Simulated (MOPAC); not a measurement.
**CH6S2Si (SMILES CSS[SiH3]) at MNDO**

What is the vertical ionisation energy of CH6S2Si at MNDO? 

The results are computed with MOPAC 23.2.5.

3 further runs of the same task are left out: 3 set aside as unsound or not needed.

## Step 1: Starting point

CH6S2Si has 10 atoms, charge 0, and is taken as a singlet. SMILES: `CSS[SiH3]`. Geometry: optimised at MNDO. This is one conformer, not always the lowest.

Bond lengths: C1–S2 1.724 Å, S2–S3 1.921 Å, S3–Si4 2.075 Å, C1–H5 1.106 Å, C1–H6 1.107 Å, C1–H7 1.106 Å, Si4–H8 1.371 Å, Si4–H9 1.370 Å, Si4–H10 1.369 Å. Some angles: C1–S2–S3 106.9°, S2–S3–Si4 111.8°, S2–C1–H5 112.0°, S2–C1–H6 106.8°, S2–C1–H7 112.0°, S3–Si4–H8 108.5°, S3–Si4–H9 108.9°, S3–Si4–H10 105.2°, H5–C1–H6 108.7°, H5–C1–H7 108.5°.

## Step 2: The harmonic vibrations at MNDO

The input, job.mop:

```
force thermo(200,600,200) singlet mndo aux(precision=6) threads=1
frequencies of CH6S2Si
CSS[SiH3]
C     -0.638211 +1     1.856030 +1    -1.269616 +1
S      0.074680 +1     1.321181 +1     0.205663 +1
S      1.141862 +1    -0.218849 +1    -0.216733 +1
Si     1.034660 +1    -1.663729 +1     1.269365 +1
H      0.123723 +1     2.126431 +1    -2.024407 +1
H     -1.235187 +1     2.756730 +1    -1.028176 +1
H     -1.308881 +1     1.092263 +1    -1.706776 +1
H     -0.264712 +1    -2.089827 +1     1.367473 +1
H      1.452878 +1    -1.113894 +1     2.452637 +1
H      1.865470 +1    -2.669312 +1     0.852471 +1
```

Command:

```bash
$ mopac job.mop
```

job.out, shortened:

```text
MOPAC v23.2.5
MNDO CALCULATION RESULTS
[...]
           Empirical Formula: C H6 S2 Si  =    10 atoms
      MOLECULAR POINT GROUP   :   C1
[...]
 DIPOLE           X         Y         Z       TOTAL
 POINT-CHG.     1.622    -0.098    -1.337     2.104
 HYBRID        -0.831     0.101    -0.477     0.964
 SUM            0.790     0.003    -1.814     1.979
          GRADIENT NORM =   0.00890
[...]
          ZERO POINT ENERGY      43.152 KCAL/MOL
[...]
 FREQUENCY            26.33         C  1 -- S  2         +27.7% (999.0%)      0.0%
[...]
 FREQUENCY            61.36         Si 4 -- H 10         +30.9% (669.3%)      0.2%
[...]
 FREQUENCY          2387.67         Si 4 -- H 10         +47.8% ( 68.0%)     99.2%
[...]
 FREQUENCY          3275.73         C  1 -- H  7         +63.6% ( 82.0%)     98.9%
[...]
 FREQUENCY          3279.99         C  1 -- H  6         +61.0% ( 80.3%)     98.8%
[...]
 FREQUENCY          3345.58         C  1 -- H  5         +35.7% ( 57.8%)     97.0%
[...]
   TEMP. (K)   PARTITION FUNCTION   H.O.F.    ENTHALPY  HEAT CAPACITY ENTROPY
                                   KCAL/MOL   CAL/MOLE    CAL/K/MOL  CAL/K/MOL
 298.00  VIB.     0.3065D+03                  2789.2867    16.3319    20.7374
         ROT.     0.1590D+06                   888.2803     2.9808    26.7806
         INT.     0.4873D+08                  3677.5670    19.3127    47.5181
         TRA.     0.1119D+28                  1480.4672     4.9680    40.0070
         TOT.                      -11.196    5158.0342    24.2807    87.5251
 200.00  VIB.     0.5979D+02                  1417.8180    11.6933    15.2183
         ROT.     0.8741D+05                   596.1613     2.9808    25.5920
[...]
           FORCE CONSTANT IN CARTESIAN COORDINATES (Millidynes/A)
    ATOM   CHEMICAL       X               Y               Z
   NUMBER   SYMBOL  FORCE CONSTANT  FORCE CONSTANT  FORCE CONSTANT
      1       C        7.565682        8.893777        8.550929
      2       S        5.923346        5.032349        0.375282
      3       S        2.531987        4.576337        0.987417
      4      Si        4.535719        5.226961        4.815195
      5       H        1.504939        1.864202        4.151348
      6       H        1.203315        5.601126        0.680561
      7       H        1.501171        1.691328        4.311681
      8       H        0.493642        0.485315        2.906209
      9       H        1.917279        1.312163        0.660772
     10       H        0.461018        3.086259        0.348093
[...]
 * JOB ENDED NORMALLY *
[...]
```

It took 0.08 s on 1 thread of Intel Xeon 6975P-C (Granite Rapids), shared host.

## Step 3: The doublet cation: the energy at MNDO

The input, run.mop:

```
MNDO DOUBLET CHARGE=1 DISP 1SCF AUX(PRECISION=9) THREADS=1


C     -0.638211 +1     1.856030 +1    -1.269616 +1
S      0.074680 +1     1.321181 +1     0.205663 +1
S      1.141862 +1    -0.218849 +1    -0.216733 +1
Si     1.034660 +1    -1.663729 +1     1.269365 +1
H      0.123723 +1     2.126431 +1    -2.024407 +1
H     -1.235187 +1     2.756730 +1    -1.028176 +1
H     -1.308881 +1     1.092263 +1    -1.706776 +1
H     -0.264712 +1    -2.089827 +1     1.367473 +1
H      1.452878 +1    -1.113894 +1     2.452637 +1
H      1.865470 +1    -2.669312 +1     0.852471 +1
```

Command:

```bash
$ mopac run.mop
```

run.out, shortened:

```text
MOPAC v23.2.5
MNDO CALCULATION RESULTS
[...]
           Empirical Formula: C H6 S2 Si  =    10 atoms
      MOLECULAR POINT GROUP   :   C1
[...]
     SCF FIELD WAS ACHIEVED
[...]
                              SUM =        190.43534 KCAL/MOL = FINAL HEAT OF FORMATION
          TOTAL ENERGY            =       -749.97003 EV
          ELECTRONIC ENERGY       =      -2227.91268 EV
          CORE-CORE REPULSION     =       1477.94265 EV
          COSMO AREA              =        144.31 SQUARE ANGSTROMS
          COSMO VOLUME            =        137.61 CUBIC ANGSTROMS
          IONIZATION POTENTIAL    =         16.053900 EV
          ALPHA SOMO LUMO (EV)    =        -16.057 -6.619
          BETA  SOMO LUMO (EV)    =        -16.054 -8.360
          NO. OF ALPHA ELECTRONS  =         13
          NO. OF BETA  ELECTRONS  =         12
          MOLECULAR WEIGHT        =        110.2639         POINT GROUP:  C1
[...]
              NET ATOMIC CHARGES AND DIPOLE CONTRIBUTIONS
  ATOM NO.   TYPE          CHARGE      No. of ELECS.   s-Pop       p-Pop
    1          C          -0.123022        4.1230     1.25816     2.86486
    2          S           0.462746        5.5373     1.85990     3.67736
    3          S          -0.227227        6.2272     1.87411     4.35311
    4         Si           1.536318        2.4637     1.06222     1.40147
    5          H           0.087306        0.9127     0.91269
    6          H           0.094435        0.9056     0.90556
    7          H           0.081947        0.9181     0.91805
    8          H          -0.312700        1.3127     1.31270
    9          H          -0.312529        1.3125     1.31253
   10          H          -0.287275        1.2873     1.28727
 DIPOLE           X         Y         Z       TOTAL
 POINT-CHG.    -1.108     0.388     1.042     1.570
 HYBRID        -0.298     0.188    -0.703     0.786
 SUM           -1.405     0.576     0.340     1.556
[...]
                    (S**2)  =    0.752944
[...]
 * JOB ENDED NORMALLY *
[...]
```

It took 0.04 s on 1 thread of Intel Xeon 6975P-C (Granite Rapids), shared host.

## Step 4: Summary of results

Level: MNDO.

| quantity | value |
| --- | --- |
| run 2, MNDO: heat of formation | -11.2 kcal/mol |
| run 2, MNDO: lowest harmonic wavenumber | 26 cm⁻¹ |
| run 2, MNDO: highest harmonic wavenumber | 3346 cm⁻¹ |
| run 2, MNDO: zero-point energy | 180.5 kJ/mol |
| doublet cation: total energy | -27.56089 Eh |
| doublet cation: HOMO energy (over α and β) | -16.05 eV |
| doublet cation: LUMO energy (over α and β) | -8.36 eV |
| doublet cation: heat of formation | 190.4 kcal/mol |
| doublet cation: ⟨S²⟩ | 0.753 |
| vertical ionisation energy (to the doublet cation) | 8.744 eV |

Removing an electron at fixed nuclei costs 8.74 eV (202 kcal/mol). All 24 modes (run 2, MNDO) are real, though the softest (26 cm⁻¹) is within numerical noise.
